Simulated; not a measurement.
# TeW: magnetic order and moments, part 2 of 2

Aim, for TeW: relax the cell, then find which magnetic order is lowest.

DFT PBEsol, scalar-relativistic, plane waves, PAW. The steps go on from the part before.

## (4) Full relaxation

Contents of input.yaml:

```yaml
crystal:
  lattice:
    - [3.3010346874, 0.0, 0.0]
    - [0.0, 3.3010346874, 0.0]
    - [0.0, 0.0, 3.3010346874]
  atoms:
    - { symbol: W, position: [0.0, 0.0, 0.0] }
    - { symbol: Te, position: [0.5, 0.5, 0.5] }
basis:
  ecutwfc: 420
kpoints:
  mp_grid: { grid: [12, 12, 12] }
hamiltonian:
  xc: pbesol
scf:
  occupations: { method: gaussian, width: 0.1 }
output:
  forces: true
  stress: true
  eigenvalues: true
relax:
  adjacent_minimum: "off"
  f_tol: 0.01
  max_steps: 80
  cell: { stress_tol: 0.05 }
```

Launch:

```
dft run input.yaml --threads 1 --pin off --max-ram 2560MiB --backend cpu --events-out ev --progress --plain --runs-dir out
```

The log of the run (excerpt; [...] marks lines left out):

```text
Warning: RAYON_NUM_THREADS=1 ignored (pool sized by the plan → 1); use --threads N
[...]
Pseudopotentials: kind: paw
Pseudopotential: W, paw, valence charge 14, recommended cutoff 420 eV (normal), W.paw
Pseudopotential: Te, paw, valence charge 16, recommended cutoff 420 eV (normal), Te.paw
Functional definition: PBEsol
[...]
Crystal: 2 atoms, lattice volume = 35.971 Å³
Basis set: ecut = 420 eV, 739 PW (Γ), exchange–correlation on 48×48×48 points (8 copies of the dense FFT grid, shifted against one another)
Bands: 19, of which v1, the nominal top of the filled ones, is band 15 counted from 1 (14 counted from 0)
Symmetry: 48 space group operations
Space group: Pm-3m (ITA 221), of the structure as read, at distance tolerance 3.3e-5 Å
k-points: 84 of 1728
[...]
SCF iter   1: F=—  HF=-17156.736333 eV  |F-HF|=—  |Δ(HF+E_count)|=         —  Δρ=8.21e-3  dr2=3.25e-2  ethr=1.77e-3  ⟨swp⟩=5.2  Hψ=8200  notcnv=0
[...]
--- Stress (GPa, compression-positive) ---
       -0.000613      -0.000000       0.000000
        0.000000      -0.000613       0.000000
        0.000000       0.000000      -0.000613
  P = ⅓ Tr σ = -0.0006 GPa (-0.006 kbar)
--- Band table (eV; the first three rows and the last of 84) ---
  k-point 0: bands = ["-53.9022", "-18.1184", "-18.1184", "-18.1184", "-17.7800", "-17.7800", "-17.7327", "-17.7327", "-17.7327", "4.5406", "16.5963", "16.5963", "18.8547", "18.8547", "18.8547", "20.8166", "20.8166", "20.8166", "23.0200"]
[...]
--- Relaxed structure (3 steps of the walk, 2 accepted, 1 SCFs on fresh bases) ---
  F+E_penalty+E_count = -17156.72843350 eV   max|allowed force component| = 2.958e-30 eV/Å   (the final SCF, on the basis selected at the relaxed cell)
  cell:  # Å, volume = 35.9491 Å³
    - [3.3003715679001964, -9.62964972193618e-35, 0.0]
    - [-9.62964972193618e-35, 3.3003715679001964, 0.0]
    - [0.0, 0.0, 3.3003715679001964]
  atoms:
    - { symbol: W, position: [-1.6582140585078715e-48, -8.291070292539357e-49, -1.3818450487565595e-49] }
    - { symbol: Te, position: [0.5, 0.5, 0.5] }
```

It took 12 s on 1 thread of Arm Neoverse V2, shared host; peak memory 0.35 GiB.

Relaxation path:

| step | energy from step 1 (eV/cell) | largest force component (eV/Å) | pressure (GPa) | volume (Å³) |
| --- | --- | --- | --- | --- |
| 1 | 0.0000 | 0.0000 | -0.12 | 35.97 |
| 2 | 0.0000 | 0.0000 | 0.36 | 35.88 |
| 3 | 0.0000 | 0.0000 | 0.00 | 35.95 |
| 4 | 0.0000 | 0.0000 | 0.00 | 35.95 |

Step 1 is the start. Step 4 repeats the geometry before it on a plane-wave basis chosen anew for that cell, so its energy need not be comparable with the rows above. Step 2 was tried and not accepted.

|  | before | after | change |
| --- | --- | --- | --- |
| a (Å) | 3.301 | 3.300 | 0.0 % |
| b (Å) | 3.301 | 3.300 | 0.0 % |
| c (Å) | 3.301 | 3.300 | 0.0 % |
| volume (Å³/atom) | 17.99 | 17.97 | -0.1 % |
| shortest distance (Å) | 2.859 | 2.858 | 0.0 % |
| space group (0.01 Å) | Pm-3m | Pm-3m | same |

Forces and stress were held to the start's 48 operations: a distortion of lower symmetry was not tested.

## (5) Magnetic start: large parallel starting moments

Contents of input.yaml:

```yaml
crystal:
  lattice:
    - [3.3003715679, 0.0, 0.0]
    - [0.0, 3.3003715679, 0.0]
    - [0.0, 0.0, 3.3003715679]
  atoms:
    - { symbol: W, position: [0.0, 0.0, 0.0], spin: 2.5 }
    - { symbol: Te, position: [0.5, 0.5, 0.5] }
basis:
  ecutwfc: 420
kpoints:
  mp_grid: { grid: [12, 12, 12] }
hamiltonian:
  xc: pbesol
scf:
  occupations: { method: gaussian, width: 0.1 }
  lower_state_search: "off"
output:
  forces: true
  stress: true
  eigenvalues: true
  populations: true
magnetization:
  spin_polarized: true
```

Launch:

```
dft run input.yaml --threads 1 --pin off --max-ram 2560MiB --backend cpu --events-out ev --progress --plain --runs-dir out
```

The log of the run (excerpt; [...] marks lines left out):

```text
Warning: RAYON_NUM_THREADS=1 ignored (pool sized by the plan → 1); use --threads N
[...]
Pseudopotentials: kind: paw
Pseudopotential: W, paw, valence charge 14, recommended cutoff 420 eV (normal), W.paw
Pseudopotential: Te, paw, valence charge 16, recommended cutoff 420 eV (normal), Te.paw
Functional definition: PBEsol
[...]
Crystal: 2 atoms, lattice volume = 35.949 Å³
Basis set: ecut = 420 eV, 739 PW (Γ), exchange–correlation on 48×48×48 points (8 copies of the dense FFT grid, shifted against one another)
Bands: 21, of which v1, the nominal top of the filled ones, is band 15 counted from 1 (14 counted from 0)
Symmetry: 48 space group operations
Space group: Pm-3m (ITA 221), of the structure as read, at distance tolerance 3.3e-5 Å
Magnetic group: BNS 221.92 (UNI 1594), of the structure as read, at distance tolerance 3.3e-5 Å
k-points: 84 of 1728
[...]
Starting moments: Σ|m| = 2.5 μB on 1 of 2 sites
[...]
WARN: the starting moments were not kept: the SCF closed with an absolute magnetisation of 5.8e-6 μB, where they sum to 2.5 μB in size (1 site). That is at most 0.1 of that sum. Measured as dr2_m measures the in/out step, that magnetisation stands 6.2e-12 eV from none, at or under the [...]
SCF converged after 14 iterations
Magnetization: -0.0000 μB (15.0000 up, 15.0000 down)
Absolute magnetization: 0.0000 μB (∫|ρ↑−ρ↓|, with the PAW one-centre terms)
Spin contamination: 0.0000 ħ² per cell (⟨S²⟩ above its minimum at these occupations)
Per-site moments (μB) at R_I (Å): [(-4.3205301230479316e-6, 1.1790098181383275), (3.544763339359166e-7, 1.1790098181383275)]
Free energy (F): -17156.728433 eV
[...]
E sigma→0 (E₀):  -17156.724289 eV
Entropy (-TS):   -0.008289 eV (-4.145 meV/atom)
Fermi energy:    20.147508 eV
[...]
--- Forces (eV/Å), atoms counted from 1 ---
  atom   1  W     -0.00000000     0.00000000    -0.00000000
  atom   2  Te     0.00000000    -0.00000000    -0.00000000
[...]
--- Stress (GPa, compression-positive) ---
       -0.000632       0.000000       0.000000
        0.000000      -0.000632       0.000000
       -0.000000       0.000000      -0.000632
  P = ⅓ Tr σ = -0.0006 GPa (-0.006 kbar)
--- Band table (eV; the first three rows and the last of 168) ---
[... band rows left out ...]
[...]
--- Löwdin populations: 2 sites ---
  site symbol       q [e]    m [muB]
     0      W     14.1579    -0.0000
     1     Te     15.5591     0.0000
  spilling = 0.009434 (of n_electrons = 30.000000)
```

Wall time 12 s (1 thread of Arm Neoverse V2, shared host); peak memory 0.38 GiB.

This run gives -8578.3621 eV/atom at zero smearing, pressure 0.00 GPa and no gap on the mesh. The moments have vanished. The log warns that the starting moments were lost.

## (6) Start: antiferromagnetic, doubled cell, propagation vector (0, 0, 1/2)

Contents of input.yaml:

```yaml
crystal:
  lattice:
    - [3.3003715679, 0.0, 0.0]
    - [0.0, 3.3003715679, 0.0]
    - [0.0, 0.0, 6.6007431358]
  atoms:
    - { symbol: W, position: [1.0, 1.0, 1.0], spin: 1.0 }
    - { symbol: Te, position: [0.5, 0.5, 0.25] }
    - { symbol: W, position: [1.0, 1.0, 0.5], spin: -1.0 }
    - { symbol: Te, position: [0.5, 0.5, 0.75] }
basis:
  ecutwfc: 420
kpoints:
  mp_grid: { grid: [12, 12, 6] }
hamiltonian:
  xc: pbesol
scf:
  occupations: { method: gaussian, width: 0.1 }
  lower_state_search: "off"
output:
  forces: true
  stress: true
  eigenvalues: true
  populations: true
magnetization:
  spin_polarized: true
```

Launch:

```
dft run input.yaml --threads 1 --pin off --max-ram 2560MiB --backend cpu --events-out ev --progress --plain --runs-dir out
```

The log of the run (excerpt; [...] marks lines left out):

```text
Warning: RAYON_NUM_THREADS=1 ignored (pool sized by the plan → 1); use --threads N
[...]
Pseudopotentials: kind: paw
Pseudopotential: W, paw, valence charge 14, recommended cutoff 420 eV (normal), W.paw
Pseudopotential: Te, paw, valence charge 16, recommended cutoff 420 eV (normal), Te.paw
Functional definition: PBEsol
[...]
Crystal: 4 atoms, lattice volume = 71.898 Å³
Basis set: ecut = 420 eV, 1447 PW (Γ), exchange–correlation on 48×48×90 points (8 copies of the dense FFT grid, shifted against one another)
Bands: 38, of which v1, the nominal top of the filled ones, is band 30 counted from 1 (29 counted from 0)
Symmetry: 16 space group operations
Space group: P4/mmm (ITA 123), of the structure as read, at distance tolerance 4.2e-5 Å
Magnetic group: BNS 123.348 (UNI 1008), of the structure as read, at distance tolerance 4.2e-5 Å
k-points: 112 of 864
[...]
Starting moments: Σ|m| = 2 μB on 2 of 4 sites
Starting magnetic order: antiferromagnet; a translation exchanges its spin sublattices: spin-degenerate at every k-point
[...]
WARN: the starting moments were not kept: the SCF closed with an absolute magnetisation of 7.4e-6 μB, where they sum to 2 μB in size (2 sites). That is at most 0.1 of that sum. Measured as dr2_m measures the in/out step, that magnetisation stands 5.7e-12 eV from none, at or under the [...]
Per-site moments (μB) at R_I (Å): [(-1.783468090260889e-6, 1.1790098181383275), (-4.962151852626306e-10, 1.1790098181383275), (1.7930609443084015e-6, 1.1790098181383273), (-4.962151683887581e-10, 1.1790098181383273)]
Free energy (F): -34313.456867 eV
[...]
E sigma→0 (E₀):  -34313.448578 eV
Entropy (-TS):   -0.016578 eV (-4.145 meV/atom)
Fermi energy:    20.147515 eV
[...]
--- Forces (eV/Å), atoms counted from 1 ---
  atom   1  W      0.00000000     0.00000000     0.00000000
  atom   2  Te     0.00000000     0.00000000    -0.00000156
  atom   3  W      0.00000000     0.00000000     0.00000000
  atom   4  Te     0.00000000     0.00000000     0.00000156
[...]
--- Stress (GPa, compression-positive) ---
       -0.000597       0.000000       0.000000
        0.000000      -0.000597       0.000000
        0.000000       0.000000      -0.000597
  P = ⅓ Tr σ = -0.0006 GPa (-0.006 kbar)
--- Band table (eV; the first three rows and the last of 224) ---
[...]
--- Löwdin populations: 4 sites ---
  site symbol       q [e]    m [muB]
     0      W     14.1579    -0.0000
     1     Te     15.5591    -0.0000
     2      W     14.1579     0.0000
     3     Te     15.5591    -0.0000
  spilling = 0.009434 (of n_electrons = 60.000000)
```

Wall time 55 s (1 thread of Arm Neoverse V2, shared host); peak memory 0.64 GiB.

Read-out: -8578.3621 eV/atom at zero smearing, pressure 0.00 GPa and no gap on the mesh. The moments have vanished. The log warns that the starting moments were lost.

## (7) The magnetic starts in order of energy

All runs keep the base geometry. A propagation vector, in units of the reciprocal vectors, doubles the cell. Energies are extrapolated to zero smearing. Site moments are spin moments in atom-centred spheres that scale with the neighbour distance.

```
                                                          start                    ends  energy above the lowest (meV/atom)  site moments (μB)  gap on the mesh (eV)  pressure (GPa)  CPU time
                                                        no spin  non-magnetic (imposed)                                0.00               none                 metal             0.0      12 s
                                large parallel starting moments            non-magnetic                                0.00     none over 0.05                 metal             0.0      12 s
antiferromagnetic, doubled cell, propagation vector (0, 0, 1/2)            non-magnetic                                0.00     none over 0.05                 metal             0.0      55 s
```

## (8) Outcome

What follows sums up all 2 parts. Changes of volume or cell count from the first structure of part 1.

| quantity | value |
| --- | --- |
| relaxed cell | a = 3.300 Å, b = 3.300 Å, c = 3.300 Å, α = 90.00°, β = 90.00°, γ = 90.00° |
| space group (0.01 Å) | Pm-3m (No. 221) |
| volume | 17.97 Å³/atom |
| formation energy (elements from runs with the same settings, not shown) | +0.68 eV/atom |
| magnetic state | non-magnetic from all starts in the table |

Relaxation lowered the volume by 6.1 %. All starts in the table end without moments: as far as tried, the cell is non-magnetic at this level. Spin-orbit coupling is left out for Te, W.
